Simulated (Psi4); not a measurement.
# r2SCAN-3c/def2-mTZVPP (density fitting, core potential) run of InHCl2 (InCl2H)

Aim: the vertical singlet–triplet gap of InHCl2 (InCl2H) at r2SCAN-3c/def2-mTZVPP (density fitting, core potential), from 2 runs. 

Program for the calculation: Psi4 1.11.

## (1) The structure to begin with

InHCl2: 4 atoms, total charge 0, spin state singlet. SMILES: `[H][In]([Cl])[Cl]`. The shape comes from GFN2-xTB, which is rough for such elements, and wasn't checked as a minimum.

Bond lengths: In1–Cl2 2.286 Å, In1–Cl3 2.286 Å, In1–H4 1.709 Å. Angles: Cl2–In1–Cl3 113.5°, Cl2–In1–H4 123.2°, Cl3–In1–H4 123.2°.

## (2) Energy and one-electron properties at r2SCAN-3c/def2-mTZVPP (density fitting, core potential)

cl2hin.xyz reads:

```xyz
4
Cl2HIn
In    -0.101990    -0.171200     0.000100
Cl     2.182270    -0.073550     0.013530
Cl    -1.103820     1.883910    -0.015020
H     -0.976460    -1.639160     0.001390
```

calc.py reads:

```python
import psi4

psi4.set_memory('1600 MB')
psi4.set_num_threads(1)
psi4.set_output_file('run.log', False)

with open('cl2hin.xyz') as f:
    atoms = ''.join(f.readlines()[2:])
geom = psi4.geometry('0 1\n' + atoms + 'no_reorient\nno_com')

e, wfn = psi4.energy('r2scan-3c', return_wfn=True)
psi4.oeprop(wfn, 'LOWDIN_CHARGES', 'NO_OCCUPATIONS')
print(f'r2scan-3c energy: {e:.10f} Eh')
```

On the command line:

```
$ python calc.py
```

run.log:

```text
[...]
    !!!  WARNING: ECP capability is in beta. Please check occupations closely.  !!!
[...]
  Running in c1 symmetry.
[...]
  Nuclear repulsion =  216.843821137578743
[...]
  Multiplicity = 1
[...]
  Nalpha       = 28
  Nbeta        = 28
[...]
    Number of basis functions: 95
[...]
   @DF-RKS iter   1: -1111.07058539039713   -6.91762e-01   6.88900e-03 DIIS/ADIIS
[...]
   @DF-RKS iter   8: -1111.25800433663858   -6.52053e-08   8.00448e-07 DIIS
[...]
    Orbital Energies [Eh]
    ---------------------
    Doubly Occupied:
       1A   -101.208396     2A   -101.208359     3A     -9.363843
       4A     -9.363812     5A     -7.106902     6A     -7.106870
       7A     -7.101636     8A     -7.101604     9A     -7.100592
      10A     -7.100560    11A     -4.665806    12A     -3.074637
      13A     -3.065748    14A     -3.063620    15A     -0.803460
      16A     -0.801327    17A     -0.765754    18A     -0.764547
      19A     -0.762407    20A     -0.739363    21A     -0.722511
      22A     -0.433131    23A     -0.342774    24A     -0.341593
      25A     -0.312347    26A     -0.298742    27A     -0.291975
      28A     -0.291275
[...]
  @DF-RKS Final Energy: -1111.25800433663858
   => Energetics <=
    Nuclear Repulsion Energy =            216.8438211375787432
    One-Electron Energy =               -2039.0461424208976950
    Two-Electron Energy =                 784.6093028244986272
    DFT Exchange-Correlation Energy =     -73.6665961504139659
    Empirical Dispersion Energy =           0.0016102725955866
    VV10 Nonlocal Energy =                  0.0000000000000000
    Total Energy =                      -1111.2580043366385780
[...]
 Multipole Moments:
 ------------------------------------------------------------------------------------
     Multipole            Electronic (a.u.)      Nuclear  (a.u.)        Total (a.u.)
 ------------------------------------------------------------------------------------
 L = 1.  Multiply by 2.5417464519 to convert [e a0] to [Debye]
 Dipole X            :        -29.2265136           28.7529389           -0.4735747
 Dipole Y            :        -49.0621104           48.2669312           -0.7951793
 Dipole Z            :          0.0418510           -0.0412716            0.0005794
 Magnitude           :                                                    0.9255179
[...]
```

The script printed:

```text
r2scan-3c energy: -1111.2580043366 Eh
```

It took 7.8 s on 1 thread of AMD EPYC 9R45 (Zen 5), shared host; peak memory 0.68 GiB.

Atomic charges (e):

```
atom  Löwdin
 In1  +0.038
 Cl2  -0.038
 Cl3  -0.038
  H4  +0.038
```

## (3) The triplet, same level

calc.py reads:

```python
import psi4

psi4.set_memory('1600 MB')
psi4.set_num_threads(1)
psi4.core.set_output_file('cl2hin.out', False)

molecule = psi4.geometry("""
0 3
In    -0.101990    -0.171200     0.000100
Cl     2.182270    -0.073550     0.013530
Cl    -1.103820     1.883910    -0.015020
H     -0.976460    -1.639160     0.001390
units angstrom
no_reorient
no_com
""")

psi4.set_options(dict(reference='uks'))

result, w = psi4.energy("r2scan-3c", return_wfn=True)
psi4.oeprop(w, "LOWDIN_CHARGES", "NO_OCCUPATIONS", title="R2SCAN-3C")
print(f'total energy {result:.8f} hartree = {result * 27.211386:.5f} eV')
```

On the command line:

```
$ python calc.py
```

cl2hin.out:

```text
[...]
    !!!  WARNING: ECP capability is in beta. Please check occupations closely.  !!!
[...]
  Running in c1 symmetry.
[...]
  Nuclear repulsion =  216.843821137578743
[...]
  Multiplicity = 3
[...]
  Nalpha       = 29
  Nbeta        = 27
[...]
    Number of basis functions: 95
[...]
   @DF-UKS iter   1: -1110.77426340176225   -3.95440e-01   7.74862e-03 DIIS/ADIIS
[...]
   @DF-UKS iter  16: -1111.07091638800466   -7.24867e-09   5.62056e-07 DIIS
[...]
   @S^2 Observed:                2.008927188E+00
[...]
    Orbital Energies [Eh]
    ---------------------
    Alpha Occupied:
       1A   -101.226043     2A   -101.226042     3A     -9.381039
       4A     -9.381038     5A     -7.126996     6A     -7.126996
       7A     -7.119455     8A     -7.119455     9A     -7.117671
      10A     -7.117671    11A     -4.645174    12A     -3.047382
      13A     -3.047291    14A     -3.046835    15A     -0.811262
      16A     -0.810190    17A     -0.753449    18A     -0.742369
      19A     -0.741972    20A     -0.731558    21A     -0.724317
      22A     -0.451133    23A     -0.367043    24A     -0.364658
      25A     -0.326014    26A     -0.324806    27A     -0.314402
      28A     -0.312075    29A     -0.115234
    Alpha Virtual:
[...]
  @DF-UKS Final Energy: -1111.07091638800466
   => Energetics <=
    Nuclear Repulsion Energy =            216.8438211375787432
    One-Electron Energy =               -2038.7792305434495574
    Two-Electron Energy =                 784.5038016859988375
    DFT Exchange-Correlation Energy =     -73.6409189407284543
    Empirical Dispersion Energy =           0.0016102725955866
    VV10 Nonlocal Energy =                  0.0000000000000000
    Total Energy =                      -1111.0709163880046617
[...]
 Multipole Moments:
 ------------------------------------------------------------------------------------
     Multipole            Electronic (a.u.)      Nuclear  (a.u.)        Total (a.u.)
 ------------------------------------------------------------------------------------
 L = 1.  Multiply by 2.5417464519 to convert [e a0] to [Debye]
 Dipole X            :        -29.1285789           28.7529389           -0.3756400
 Dipole Y            :        -48.8974989           48.2669312           -0.6305678
 Dipole Z            :          0.0438741           -0.0412716            0.0026025
 Magnitude           :                                                    0.7339809
[...]
```

The script printed:

```text
total energy -1111.07091639 hartree = -30233.77958 eV
```

Run time: 16 s. Hardware: 1 thread of AMD EPYC 9R45 (Zen 5), shared host; peak memory 0.69 GiB.

Atomic charges (e):

```
atom  Löwdin
 In1  -0.191
 Cl2  +0.056
 Cl3  +0.056
  H4  +0.080
```

## (4) Outcome

Level: r2SCAN-3c/def2-mTZVPP (density fitting, core potential).

| quantity | value |
| --- | --- |
| singlet: total energy | -1111.25800 Eh |
| singlet: dipole moment | 2.35 D |
| singlet: HOMO energy | -7.93 eV |
| singlet: LUMO energy | -2.37 eV |
| singlet: HOMO–LUMO gap | 5.56 eV |
| triplet: total energy | -1111.07092 Eh |
| triplet: dipole moment | 1.87 D |
| triplet: HOMO energy (highest over α and β) | -3.14 eV |
| triplet: ⟨S²⟩ | 2.009 |
| vertical energy of the triplet above the singlet | 5.091 eV |

**Reading.** At this shape the triplet lies 5.09 eV (491 kJ/mol) above the singlet.
